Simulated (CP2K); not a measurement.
**A workflow on GeH2SF (SMILES [F][GeH][SH])**

Aim: a geometry optimisation (GFN2-xTB), then a short trajectory (GFN2-xTB) of GeH2SF. 

Program for the calculation: CP2K 2026.2.

4 further runs of the same task are left out: 1 that didn't finish, 3 set aside as unsound or not needed.

## (1) Starting point

The species is GeH2SF (5 atoms), meant as a doublet with charge 0. As SMILES, `[F][GeH][SH]`. Geometry: a GFN2-xTB relaxation, a rough one for these elements and not checked as a minimum. This is one conformer, not always the lowest. The run starts from this shape.

Bond lengths: F1–Ge2 1.820 Å, Ge2–S3 2.290 Å, Ge2–H4 1.631 Å, S3–H5 1.327 Å. Angles: F1–Ge2–S3 98.6°, F1–Ge2–H4 93.8°, S3–Ge2–H4 103.1°, Ge2–S3–H5 91.8°.

## (2) A geometry optimisation at GFN2-xTB (run 1)

job.inp

```
&GLOBAL
  PROJECT_NAME job
  RUN_TYPE GEO_OPT
  PRINT_LEVEL LOW
&END GLOBAL
&FORCE_EVAL
  METHOD QUICKSTEP
  &DFT
    MULTIPLICITY 2
    UKS T
    &QS
      METHOD XTB
      EPS_DEFAULT 1.0E-10
      &XTB
        GFN_TYPE TBLITE
        &TBLITE
          METHOD GFN2
        &END TBLITE
        CHECK_ATOMIC_CHARGES F
      &END XTB
    &END QS
    &POISSON
      PERIODIC NONE
      POISSON_SOLVER ANALYTIC
    &END POISSON
    ! self-consistent field
    &SCF
      SCF_GUESS ATOMIC
      EPS_SCF 1.0E-07
      MAX_SCF 150
      ADDED_MOS 2
      &DIAGONALIZATION
        ALGORITHM STANDARD
      &END DIAGONALIZATION
      &MIXING
        METHOD DIRECT_P_MIXING
        ALPHA 0.4
      &END MIXING
      &SMEAR ON
        METHOD FERMI_DIRAC
        ELECTRONIC_TEMPERATURE [K] 300
      &END SMEAR
    &END SCF
    &PRINT
      &MOMENTS
        PERIODIC F
        REFERENCE COM
        MAX_MOMENT 1
      &END MOMENTS
      &MULLIKEN OFF
      &END MULLIKEN
      &HIRSHFELD OFF
      &END HIRSHFELD
    &END PRINT
  &END DFT
  &SUBSYS
    ! vacuum box
    &CELL
      ABC 10.9 9.6 10.5
      PERIODIC NONE
    &END CELL
    &COORD
      F      4.154445     4.849835     6.508770
      Ge     4.920905     4.002945     5.092300
      S      6.897125     5.158475     5.031350
      H      4.002875     4.780225     3.991230
      H      6.726325     5.597055     6.271700
    &END COORD
  &END SUBSYS
&END FORCE_EVAL
&MOTION
  &GEO_OPT
    OPTIMIZER BFGS
    MAX_ITER 100
    MAX_FORCE 4.5E-04
    RMS_FORCE 3.0E-04
  &END GEO_OPT
  &PRINT
    &TRAJECTORY
      &EACH
        GEO_OPT 1
      &END EACH
    &END TRAJECTORY
    &FORCES ON
      &EACH
        GEO_OPT 1
      &END EACH
    &END FORCES
    &RESTART OFF
    &END RESTART
    &RESTART_HISTORY OFF
    &END RESTART_HISTORY
  &END PRINT
&END MOTION
```

On the command line:

```bash
$ OMP_NUM_THREADS=1 cp2k.psmp -i job.inp -o job.out
```

Output:

```text
CP2K| version string:                                       CP2K version 2026.2
[...]
 GLOBAL| Method name                                                        CP2K
[...]
 GLOBAL| Run type                                                        GEO_OPT
[...]
                             - Atoms:                                          5
[...]
                             - Spherical basis functions:                     24
[...]
 Number of electrons:                                                         10
[...]
  *** SCF run converged in    19 steps ***
[...]
 ENERGY| Total FORCE_EVAL ( QS ) energy [hartree]            -10.980054783584317
[...]
 OPT| Step number                                                              0
[...]
 OPT| Total energy [hartree]                                      -10.9800547836
[...]
 OPT| Step number                                                             11
[...]
 OPT| Total energy [hartree]                                      -10.9801831837
[...]
 OPT| Step number                                                             12
[...]
 OPT| Total energy [hartree]                                      -10.9801833974
[...]
 ***                    GEOMETRY OPTIMIZATION COMPLETED                      ***
[...]
  *** SCF run converged in     2 steps ***
[...]
  Fermi energy:                                                -0.38877871863831
[...]
 TB_DIPOLE| Moment [Debye]          0.39824932      -1.04877995      -1.06106084
 TB_DIPOLE| Derivative [a.u.]       0.00000000       0.00000000       0.00000000
 ENERGY| Total FORCE_EVAL ( QS ) energy [hartree]            -10.980183397390944
[...]
```

Wall time 1.1 s (1 thread of Arm Neoverse N1, shared host); peak memory 0.14 GiB.

The path in brief:

| step | energy from the first frame kept (eV) | largest force (eV/Å) |
| --- | --- | --- |
| 1 | 0.0000 | 0.1027 |
| 2 | -0.0012 | 0.0216 |
| 3 | -0.0013 | 0.0146 |
| 4 | -0.0015 | 0.0186 |
| 5 | -0.0016 | 0.0160 |
| 6 | -0.0017 | 0.0163 |
| 7 | -0.0017 | 0.0143 |
| 8 | -0.0018 | 0.0165 |
| 9 | -0.0019 | 0.0182 |
| 10 | -0.0020 | 0.0104 |
| 11 | -0.0020 | 0.0041 |
| 12 | -0.0020 | 0.0041 |
| 13 | -0.0020 | 0.0041 |

After the run. Bond lengths: F1–Ge2 1.822 Å, Ge2–S3 2.292 Å, Ge2–H4 1.670 Å, S3–H5 1.326 Å. Angles: F1–Ge2–S3 97.9°, F1–Ge2–H4 93.0°, S3–Ge2–H4 102.8°, Ge2–S3–H5 91.9°.

## (3) A short trajectory at GFN2-xTB (NVE dynamics) (run 2)

molecule.xyz

```xyz
5

F      4.174797     4.836859     6.515083
Ge     4.925851     3.980157     5.093073
S      6.911383     5.123610     5.048531
H      3.994439     4.813607     3.985708
H      6.695206     5.634302     6.252955
```

run.py

```python
import numpy as np
from ase.io import read
from ase.calculators.cp2k import CP2K
from ase import units
from ase.md.verlet import VelocityVerlet
from ase.md.velocitydistribution import MaxwellBoltzmannDistribution, Stationary, ZeroRotation

atoms = read("molecule.xyz")
atoms.set_cell([10.9, 9.7, 10.5])
atoms.center()
cp2k_input = """
&FORCE_EVAL
  METHOD QS
  &DFT
    CHARGE 0
    MULTIPLICITY 2
    UNRESTRICTED_KOHN_SHAM T
    &QS
      METHOD XTB
      EPS_DEFAULT 1.0E-10
      &XTB
        GFN_TYPE TBLITE
        &TBLITE
          METHOD GFN2
        &END TBLITE
        CHECK_ATOMIC_CHARGES F
      &END XTB
    &END QS
    &POISSON
      PERIODIC NONE
      POISSON_SOLVER ANALYTIC
    &END POISSON
    &SCF
      SCF_GUESS ATOMIC
      EPS_SCF 1.0E-07
      MAX_SCF 150
      ADDED_MOS 2
      &DIAGONALIZATION
        ALGORITHM STANDARD
      &END DIAGONALIZATION
      &MIXING
        METHOD DIRECT_P_MIXING
        ALPHA 0.4
      &END MIXING
      &SMEAR ON
        METHOD FERMI_DIRAC
        ELECTRONIC_TEMPERATURE [K] 300
      &END SMEAR
    &END SCF
    &PRINT
      &MOMENTS
        PERIODIC F
        REFERENCE COM
        MAX_MOMENT 1
      &END MOMENTS
      &MULLIKEN OFF
      &END MULLIKEN
      &HIRSHFELD OFF
      &END HIRSHFELD
    &END PRINT
  &END DFT
  &SUBSYS
  &END SUBSYS
&END FORCE_EVAL
"""
calc = CP2K(command="cp2k.psmp -s", label="mol", inp=cp2k_input, basis_set=None, basis_set_file=None, potential_file=None, pseudo_potential=None, xc=None, cutoff=None, max_scf=None, charge=None, uks=False,
            force_eval_method=None, print_level="LOW", poisson_solver=None, stress_tensor=False)
atoms.calc = calc
MaxwellBoltzmannDistribution(atoms, temperature_K=300, rng=np.random.default_rng(3332))
Stationary(atoms)
ZeroRotation(atoms)
dyn = VelocityVerlet(atoms, timestep=0.5 * units.fs, trajectory="md.traj")
def report():
    print(f"{dyn.nsteps:4d} {atoms.get_potential_energy():16.6f} {atoms.get_kinetic_energy():10.6f} {atoms.get_temperature():8.1f}")
dyn.attach(report)
print("step   Epot/eV   Ekin/eV   T/K")
dyn.run(30)
```

On the command line:

```bash
$ OMP_NUM_THREADS=1 python run.py
```

Output:

```text
run.py:69: DeprecationWarning: Use thermalize_momenta
  MaxwellBoltzmannDistribution(atoms, temperature_K=300, rng=np.random.default_rng(3332))
step   Epot/eV   Ekin/eV   T/K
   0      -298.785985   0.226198    350.0
   1      -298.784304   0.224539    347.4
   2      -298.779524   0.219812    340.1
   3      -298.772471   0.212828    329.3
   4      -298.764237   0.204666    316.7
   5      -298.755970   0.196464    304.0
   6      -298.748708   0.189251    292.8
   7      -298.743256   0.183831    284.4
   8      -298.740118   0.180703    279.6
   9      -298.739458   0.180031    278.6
  10      -298.741086   0.181627    281.0
  11      -298.744476   0.184967    286.2
  12      -298.748811   0.189238    292.8
  13      -298.753060   0.193417    299.3
  14      -298.756105   0.196396    303.9
  15      -298.756917   0.197161    305.1
  16      -298.754770   0.195001    301.7
  17      -298.749465   0.189726    293.6
  18      -298.741489   0.181825    281.3
  19      -298.732021   0.172464    266.8
  20      -298.722719   0.163274    252.6
  21      -298.715289   0.155923    241.3
  22      -298.710947   0.151603    234.6
  23      -298.710012   0.150622    233.1
  24      -298.711791   0.152306    235.7
  25      -298.714837   0.155241    240.2
  26      -298.717442   0.157752    244.1
  27      -298.718144   0.158400    245.1
  28      -298.716073   0.156321    241.9
  29      -298.711063   0.151341    234.2
  30      -298.703567   0.143903    222.7
```

mol.out, shortened:

```text
CP2K| version string:                                       CP2K version 2026.2
[...]
 GLOBAL| Method name                                                        CP2K
[...]
 GLOBAL| Run type                                                   ENERGY_FORCE
[...]
 *** WARNING in qs_kind_types.F:2330 :: Information provided in the input ***
 *** file regarding BASIS for KIND <F> will be ignored!                   ***
 *** WARNING in qs_kind_types.F:2330 :: Information provided in the input ***
 *** file regarding BASIS for KIND <Ge> will be ignored!                  ***
 *** WARNING in qs_kind_types.F:2330 :: Information provided in the input ***
 *** file regarding BASIS for KIND <S> will be ignored!                   ***
 *** WARNING in qs_kind_types.F:2330 :: Information provided in the input ***
 *** file regarding BASIS for KIND <H> will be ignored!                   ***
[...]
  Fermi energy:                                                -0.38997599212359
[...]
 TB_DIPOLE| Moment [Debye]          0.48378208      -0.97975683      -1.17146677
 TB_DIPOLE| Derivative [a.u.]       0.00000000       0.00000000       0.00000000
 ENERGY| Total FORCE_EVAL ( QS ) energy [hartree]            -10.978813470238334
[...]
 Number of electrons:                                                         10
[...]
  *** SCF run converged in    12 steps ***
[...]
```

Run time: 3.3 s. Hardware: 1 thread of Arm Neoverse N1, shared host; peak memory 0.14 GiB.

The path in brief:

| step | potential energy change (eV) | largest force (eV/Å) | temperature (K) |
| --- | --- | --- | --- |
| 0 | 0.0000 | 0.0041 | 350 |
| 2 | 0.0065 | 0.4812 | 340 |
| 4 | 0.0217 | 0.8402 | 317 |
| 6 | 0.0373 | 1.0544 | 293 |
| 8 | 0.0459 | 1.1258 | 280 |
| 10 | 0.0449 | 1.0569 | 281 |
| 12 | 0.0372 | 0.8452 | 293 |
| 14 | 0.0299 | 0.4913 | 304 |
| 16 | 0.0312 | 0.5009 | 302 |
| 18 | 0.0445 | 0.5819 | 281 |
| 20 | 0.0633 | 0.9965 | 253 |
| 22 | 0.0750 | 1.1345 | 235 |
| 24 | 0.0742 | 0.9324 | 236 |
| 26 | 0.0685 | 0.6825 | 244 |
| 28 | 0.0699 | 0.7102 | 242 |
| 30 | 0.0824 | 0.7341 | 223 |

## (4) Results

| quantity | value |
| --- | --- |
| run 1, GFN2-xTB: total energy at the end | -10.98018 Eh |
| run 1, GFN2-xTB: dipole moment (from atomic charges alone) | 1.54 D |
| run 2, GFN2-xTB: potential energy of the last frame | -10.97715 Eh |

**Reading.** The dipole (run 1, GFN2-xTB) comes from point charges on the atoms alone, without atomic dipoles, so it is partial. The optimisation (run 1, GFN2-xTB) took 12 steps and changed the energy by -0.003 eV. The run spans only 15 fs, so it is not equilibrated: the temperature averages 255 K over its second half, against 350 K at the start, as kinetic energy flows into the vibrations of a start near a minimum.
